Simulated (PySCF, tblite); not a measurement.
# C₄H₉I: NMR shieldings, spin-spin couplings

What do calculations give for the NMR shieldings, spin-spin couplings of C₄H₉I (`CC(C)(C)I`)?

Computed with tblite 0.8.0 and PySCF 2.14.0 and routines of our own; the level stands in each step. Atoms count from 0.

## (1) The system as given

14 atoms, charge 0, multiplicity 1; geometry from: force field or distance geometry start.

## (2) Relaxing the molecule with GFN2-xTB

What the job is given:

```
{"job": {"kind": "relax", "xc": "GFN2-xTB", "basis": "xTB"}, "charge": 0, "multiplicity": 1}
C     -0.250100     1.359600    -0.463900
C     -0.032200     0.075500     0.319200
C      1.388700    -0.480600     0.069600
C     -1.089000    -0.968600    -0.035400
I     -0.202500     0.530400     2.477500
H     -1.258300     1.780200    -0.273000
H     -0.180100     1.181500    -1.544300
H      0.485100     2.135900    -0.200800
H      2.157800     0.248300     0.336900
H      1.566300    -1.391200     0.646300
H      1.508100    -0.723300    -0.995600
H     -2.104800    -0.611900     0.177000
H     -0.956200    -1.898600     0.556900
H     -1.033400    -1.237700    -1.092700
```

On the command line:

```
> OMP_NUM_THREADS=1 python heavy_run.py task.json out
```

The driver reads the jobs from task.json and runs them one after another.

Standard output:

```text
step      E/eV     max force
  0    -461.85191    0.765
  1    -461.87858    0.313
  2    -461.88550    0.194
  3    -461.88919    0.137
  4    -461.89149    0.138
  5    -461.89361    0.126
  6    -461.89490    0.079
  7    -461.89535    0.065
  8    -461.89550    0.047
  9    -461.89559    0.024
 10    -461.89565    0.021
 11    -461.89567    0.020
 12    -461.89569    0.021
 13    -461.89571    0.015
 14    -461.89573    0.011
 15    -461.89575    0.011
 16    -461.89577    0.017
 17    -461.89578    0.015
 18    -461.89579    0.005
```

Along the way:

| step | energy from step 0 (eV) | largest force (eV/Å) |
| --- | --- | --- |
| 0 | 0.0000 | 0.7647 |
| 1 | -0.0267 | 0.3133 |
| 2 | -0.0336 | 0.1939 |
| 3 | -0.0373 | 0.1371 |
| 4 | -0.0396 | 0.1378 |
| 5 | -0.0417 | 0.1263 |
| 6 | -0.0430 | 0.0787 |
| 7 | -0.0434 | 0.0647 |
| 8 | -0.0436 | 0.0472 |
| 9 | -0.0437 | 0.0244 |
| 10 | -0.0437 | 0.0205 |
| 11 | -0.0438 | 0.0196 |
| 12 | -0.0438 | 0.0211 |
| 13 | -0.0438 | 0.0153 |
| 14 | -0.0438 | 0.0112 |
| 15 | -0.0438 | 0.0108 |
| 16 | -0.0439 | 0.0174 |
| 17 | -0.0439 | 0.0153 |
| 18 | -0.0439 | 0.0054 |

Close pairs (by a distance rule), those that changed most:

| bond | before (Å) | after (Å) | change (Å) |
| --- | --- | --- | --- |
| C1–C2 | 1.546 | 1.518 | -0.028 |
| C3–H12 | 1.111 | 1.088 | -0.022 |
| C0–H5 | 1.109 | 1.088 | -0.021 |
| C0–H7 | 1.101 | 1.088 | -0.013 |
| C3–H11 | 1.097 | 1.088 | -0.009 |
| C1–C3 | 1.527 | 1.518 | -0.009 |
| C2–H10 | 1.099 | 1.090 | -0.009 |
| C0–H6 | 1.097 | 1.090 | -0.007 |

The final coordinates are the input of the step that follows.

## (3) Infrared spectrum with GFN2-xTB

What the job is given:

```
{"job": {"kind": "ir", "xc": "GFN2-xTB", "basis": "xTB"}, "charge": 0, "multiplicity": 1}
C     -0.255199     1.356121    -0.461580
C     -0.025133     0.066249     0.305585
C      1.372512    -0.476197     0.066168
C     -1.083298    -0.970245    -0.027918
I     -0.201464     0.531872     2.463445
H     -1.246384     1.759730    -0.264121
H     -0.173186     1.159986    -1.531055
H      0.483921     2.109322    -0.195461
H      2.130974     0.256147     0.336203
H      1.546932    -1.382664     0.642689
H      1.490458    -0.715898    -0.991003
H     -2.083406    -0.590978     0.173160
H     -0.937109    -1.881588     0.548646
H     -1.020297    -1.222330    -1.086925
```

Standard output:

```text
mode    cm-1     km/mol
  1     225.4      0.01
  2     250.1      0.17
  3     250.3      0.18
  4     267.1      3.03
  5     278.6      0.14
  6     278.8      0.15
  7     387.0      0.10
  8     387.1      0.10
  9     508.7      0.64
 10     850.0      9.39
 11     964.6      0.06
 12     964.7      0.03
 13     973.9      0.00
 14    1040.4      0.00
 15    1040.5      0.01
 16    1163.4    144.78
 17    1245.0     20.31
 18    1245.2     20.25
 19    1412.6     15.41
 20    1412.7     15.39
 21    1432.1     12.30
 22    1479.5      0.00
 23    1486.3      0.27
 24    1486.4      0.24
 25    1496.1      5.77
 26    1496.1      5.87
 27    1504.6      5.75
 28    3001.0      0.16
 29    3001.1      0.15
 30    3008.5     91.71
 31    3024.6      0.05
 32    3029.8     17.23
 33    3030.1     17.26
 34    3033.6     27.55
 35    3034.2     26.03
 36    3034.4     25.62
```

Which atoms move in the most intense modes:

| cm⁻¹ | km/mol | atoms |
| --- | --- | --- |
| 1163 | 144.8 | C1 28 %, H10 11 %, H6 11 %, H13 11 % |
| 1245 | 20.3 | C1 55 % |
| 1245 | 20.2 | C1 55 % |
| 3008 | 91.7 | H6 31 %, H10 31 %, H13 30 % |
| 3030 | 17.3 | H7 32 %, H5 20 %, H12 20 %, H9 17 % |
| 3034 | 27.6 | H9 27 %, H8 26 %, H7 17 %, H12 11 % |
| 3034 | 26.0 | H11 38 %, H12 19 %, H8 18 %, H5 12 % |
| 3034 | 25.6 | H5 30 %, H7 27 %, H12 22 %, H9 14 % |

## (4) Geometry optimisation at PBE0-D3(BJ)/def2-SVP

What the job is given:

```
{"job": {"xc": "PBE0", "basis": "def2-SVP", "d3": "d3bj", "grid": 1, "maxiter": 30, "shake": 0.01, "kind": "geom"}, "charge": 0, "multiplicity": 1}
C     -0.234790     1.330560    -0.457400
C     -0.030810     0.061720     0.303430
C      1.352310    -0.478520     0.057520
C     -1.050070    -0.967990    -0.031440
I     -0.204280     0.525190     2.452890
H     -1.250290     1.764550    -0.266510
H     -0.163610     1.157990    -1.530810
H      0.499380     2.114770    -0.200510
H      2.129150     0.261550     0.355550
H      1.544240    -1.385100     0.652710
H      1.481590    -0.718820    -0.982180
H     -2.077600    -0.590060     0.179860
H     -0.965390    -1.871370     0.539050
H     -1.036980    -1.219570    -1.079920
```

Standard output:

```text
step   0  E = -455.26489211  max force = 0.037357
step   1  E = -455.26927216  max force = 0.005667
step   2  E = -455.26936602  max force = 0.000745
step   3  E = -455.26937080  max force = 0.000262
optimisation converged
```

Run time: 31 s. Hardware: 1 thread of Arm Neoverse V2, shared host; peak memory 0.56 GiB.

Relaxation path:

| step | energy from step 0 (eV) | largest force component (eV/Å) |
| --- | --- | --- |
| 0 | 0.0000 | 1.9210 |
| 1 | -0.1192 | 0.2914 |
| 2 | -0.1217 | 0.0383 |
| 3 | -0.1219 | 0.0135 |

Distances of close pairs at the start and the end, largest changes first:

| bond | before (Å) | after (Å) | change (Å) |
| --- | --- | --- | --- |
| C1–C3 | 1.487 | 1.518 | +0.031 |
| C2–H10 | 1.075 | 1.104 | +0.029 |
| C3–H12 | 1.072 | 1.099 | +0.027 |
| C3–H13 | 1.078 | 1.104 | +0.026 |
| C0–C1 | 1.493 | 1.518 | +0.024 |
| C0–H5 | 1.121 | 1.099 | -0.022 |
| C1–I4 | 2.206 | 2.221 | +0.016 |
| C3–H11 | 1.115 | 1.099 | -0.016 |

The final coordinates are the input of the step that follows.

| at the end point | value |
| --- | --- |
| point group (found at 0.08 Å tolerance) | C3v |
| rotational constants (GHz, main isotopes) | 4.546, 1.548, 1.548 |
| dipole moment (D) | 2.34 |

## (5) NMR shieldings: PBE0/pcJ-1 I:dyall-v2z, non-relativistic

What the job is given:

```
{"job": {"kind": "hnmr", "xc": "PBE0", "basis": {"default": "pcJ-1", "I": "dyall-v2z"}, "rel": "nr"}, "charge": 0, "multiplicity": 1}
C     -0.220921     1.303051    -0.429252
C     -0.018120    -0.000750     0.320857
C      1.364342    -0.579829     0.083356
C     -1.112626    -1.005874     0.012235
I     -0.161224     0.468897     2.487232
H     -1.201772     1.749372    -0.212760
H     -0.170101     1.097383    -1.513193
H      0.558919     2.038317    -0.185130
H      2.156235     0.136644     0.343940
H      1.524333    -1.502381     0.659305
H      1.464524    -0.825187    -0.988741
H     -2.111794    -0.595002     0.216305
H     -0.990979    -1.931298     0.592373
H     -1.061443    -1.264981    -1.060096
```

With the program's defaults for keys left out, this is: PBE0/pcJ-1 I:dyall-v2z GIAO NMR shielding, non-relativistic, Gaussian nuclei, gas phase.

Standard output:

```text
non-relativistic SCF
coarse grid: 51000 points
cycle   1  E = -7077.5750120720  dE = -2.449e+02  |g| = 8.514e+00  |ddm| = 3.665e+00
cycle   2  E = -7077.6957441004  dE = -1.207e-01  |g| = 2.291e+00  |ddm| = 1.035e+00
cycle   3  E = -7077.7674399260  dE = -7.170e-02  |g| = 9.008e-01  |ddm| = 1.078e+00
cycle   4  E = -7077.8124896744  dE = -4.505e-02  |g| = 2.018e-01  |ddm| = 7.090e-01
cycle   5  E = -7077.8205229155  dE = -8.033e-03  |g| = 6.906e-02  |ddm| = 2.797e-01
cycle   6  E = -7077.8217375233  dE = -1.215e-03  |g| = 8.965e-03  |ddm| = 7.301e-02
cycle   7  E = -7077.8217560756  dE = -1.855e-05  |g| = 1.838e-03  |ddm| = 9.997e-03
cycle   8  E = -7077.8217566304  dE = -5.548e-07  |g| = 3.602e-04  |ddm| = 1.697e-03
final grid: 107224 points
cycle   9  E = -7077.8219029934  dE = -8.346e-08  |g| = 5.286e-04  |ddm| = 2.057e-03
cycle  10  E = -7077.8219029829  dE =  1.057e-08  |g| = 5.087e-04  |ddm| = 1.031e-03
cycle  11  E = -7077.8219030205  dE = -3.763e-08  |g| = 1.245e-04  |ddm| = 6.003e-04
cycle  12  E = -7077.8219030227  dE = -2.200e-09  |g| = 7.166e-05  |ddm| = 1.810e-04
converged SCF energy = -7077.8219030227
check of the scalar solution
cycle   1  E = -7077.8219030227  dE = -7.078e+03  |FDS-SDF| = 7.166e-05
cycle   2  E = -7077.8219030215  dE =  1.174e-09  |FDS-SDF| = 9.653e-05
cycle   3  E = -7077.8219030239  dE = -2.453e-09  |FDS-SDF| = 8.465e-06
converged, E = -7077.8219030239

Field gradients (au) and densities at the nuclei (bohr^-3)
atom        Vxx        Vyy        Vzz        centre      nuclear mean
  0 C     -0.0320    -0.0564     0.0884        125.174        125.171
  1 C     -0.2114    -0.2114     0.4228        125.239        125.237
  2 C     -0.0321    -0.0562     0.0882        125.174        125.171
  3 C     -0.0322    -0.0563     0.0885        125.174        125.171
  4 I     -4.6440    -4.6460     9.2900     104143.502     103767.246
  5 H     -0.1365    -0.1475     0.2840          0.473          0.473
  6 H     -0.1328    -0.1452     0.2780          0.471          0.471
  7 H     -0.1364    -0.1475     0.2839          0.473          0.473
  8 H     -0.1364    -0.1475     0.2839          0.473          0.473
  9 H     -0.1364    -0.1474     0.2838          0.473          0.473
 10 H     -0.1329    -0.1453     0.2782          0.471          0.471
 11 H     -0.1363    -0.1473     0.2836          0.473          0.473
 12 H     -0.1367    -0.1476     0.2843          0.473          0.473
 13 H     -0.1328    -0.1453     0.2781          0.471          0.471

Core orbital energies (eV)
atom   shell        mean    spread
  4 I  1s       -31741.166   0.000
  4 I  2s        -4805.655   0.000
  4 I  3s         -977.109   0.000
  4 I  4s         -173.473   0.000
  4 I  5s          -17.478   0.000
  4 I  2p        -4513.413   0.048
  4 I  3p         -853.773   0.138
  4 I  4p         -129.731   0.344
  4 I  3d         -625.252   0.130
  4 I  4d          -54.839   0.406

Shielding tensors (ppm)
atom      isotropic    diamagn.    paramagn.     s11        s22        s33       span
  0 C       143.71      247.40     -103.69     118.89     132.93     179.32      60.43
  1 C       115.39      240.19     -124.81      90.29      90.37     165.50      75.21
  2 C       143.77      247.33     -103.56     118.94     133.02     179.34      60.40
  3 C       143.76      247.31     -103.55     118.60     133.30     179.39      60.79
  4 I      3219.19     5505.30    -2286.11    2165.52    2181.58    5310.48    3144.95
  5 H        29.28       29.70       -0.42      24.81      28.00      35.03      10.21
  6 H        30.11       29.65        0.46      25.99      26.73      37.61      11.63
  7 H        29.29       29.68       -0.40      24.95      27.89      35.03      10.08
  8 H        29.29       29.61       -0.33      24.89      27.95      35.03      10.14
  9 H        29.28       29.69       -0.42      24.87      27.93      35.03      10.16
 10 H        30.12       29.57        0.55      25.99      26.74      37.62      11.63
 11 H        29.27       29.60       -0.33      24.90      27.91      35.01      10.12
 12 H        29.28       29.69       -0.41      24.84      27.98      35.02      10.18
 13 H        30.12       29.55        0.57      25.99      26.74      37.63      11.64
```

Wall time 94 s (1 thread of Arm Neoverse V2, shared host); peak memory 1.5 GiB.

The fields below are evaluated on a grid from the run's orbitals.

Frontier orbitals at PBE0/dyall-v2z+pcJ-1, with the share of their density that lies nearest to each atom:

| orbital | energy (eV) | lies on |
| --- | --- | --- |
| HOMO | -7.08 | I4 89 % |
| LUMO | -0.90 | I4 47 %; C1 33 % |

ELF in a plane through or near 7 of the atoms.

Ten even steps from ' ' (0.00) to '@' (1.00):
```
                                                        
                                                        
                                                        
                  ..::..    --****++..                  
              ..++@@@@##::::%%@@@@@@%%                  
              **@@@@@@@@##**@@@@@@@@@@..                
              ++@@@@@@@@%%++@@@@@@@@++                  
                ..**####**++**++::      ::--..          
                      ::##@@%%++..  ::%%@@@@%%==        
        ::**%%%%**::..--++::::**++==##@@@@@@@@%%        
        ##@@@@@@@@%%**##%%----%%##++**@@@@@@@@**        
        **@@@@@@@@%%====%%##++##**--++##**++--..        
        ::**%%%%####****++--..::##@@@@%%++..            
              ..==@@@@@@@@==  ::@@@@@@@@@@::            
              ..**@@@@@@@@**  ..@@@@@@@@%%::            
                ==@@@@@@%%--    ::++##++::              
                  ::====..                              
                                                        
                                                        
                                                        
```
The map spans 9.6 Å across and 9.4 Å up, centred on the molecule. Atoms in the plane (x, y in Å): C1 (0.0, 0.0), H5 (-1.1, 1.9), H7 (0.7, 2.1), H8 (2.2, 0.0), H9 (1.5, -1.6), H11 (-2.1, -0.5), H12 (-1.1, -1.9).

On the surface of density 0.002 e/bohr³ the electrostatic potential runs from -0.74 V near I4 to 0.91 V near H10.

(Continued in part 2 of 2.)
